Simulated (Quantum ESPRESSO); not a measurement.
TiSe:

```
CELL_PARAMETERS angstrom
3.55900 0.00000 0.00000
-1.77950 3.08218 0.00000
0.00000 0.00000 6.22000
ATOMIC_POSITIONS crystal
Se 0.66667 0.33333 0.75000
Se 0.33333 0.66667 0.25000
Ti 0.00000 0.00000 0.50000
Ti 0.00000 0.00000 0.00000
```

| Property | Result |
| --- | --- |
| Program | Quantum ESPRESSO 7.5 |
| Task | single point |
| Functional | PBEsol |
| Potentials or basis | GBRV 1.5 PBEsol |
| Cutoff | 612 eV |
| Density cutoff | 4898 eV |
| k mesh | 9 × 9 × 5 |
| Occupations | fermi-dirac, width 0.05 eV |
| Spin | no spin polarisation |

On this cell: pressure -0.7 GPa; largest force under 0.003 eV/Å; band gap on the k mesh none (metal or under the smearing width).

The same run follows on a disturbed copy (atoms moved at random, drawn with an rms of 0.05 Å):

```xyz
4
Lattice="3.5590 0.0000 0.0000 -1.7795 3.0822 0.0000 0.0000 0.0000 6.2200" Properties=species:S:1:pos:R:3 pbc="T T T"
Se    1.7339    1.0438    4.6463
Se    0.0132    2.0339    1.5431
Ti    0.0049   -0.0145    3.1325
Ti   -0.0560    0.0188   -0.0079
```

What changes?

The energy (extrapolated to zero smearing) moves by +7.4 meV/atom; pressure -0.5 GPa; largest force 0.462 eV/Å; band gap on the k mesh none (metal or under the smearing width).

Forces in eV/Å, atoms in the order of the input:
```
Se   0.221 -0.150  0.210
Se  -0.306  0.184  0.113
Ti  -0.251  0.145 -0.360
Ti   0.335 -0.179  0.036
```

Stress tensor (GPa, compression positive):
```
-4.36  0.92  0.10
 0.92 -3.19 -0.06
 0.10 -0.06  6.19
```

Of two timed runs behind this (PBEsol single point; inputs of 4 atoms), the shorter took 31 s of wall time and the longer 2.1 min, on 2 MPI ranks of Arm Neoverse V2. Launch command of the longer: `OMP_NUM_THREADS=1 mpirun -n 2 pw.x -nk 2 -in pw.in > pw.out`. The hosts were shared with other jobs.
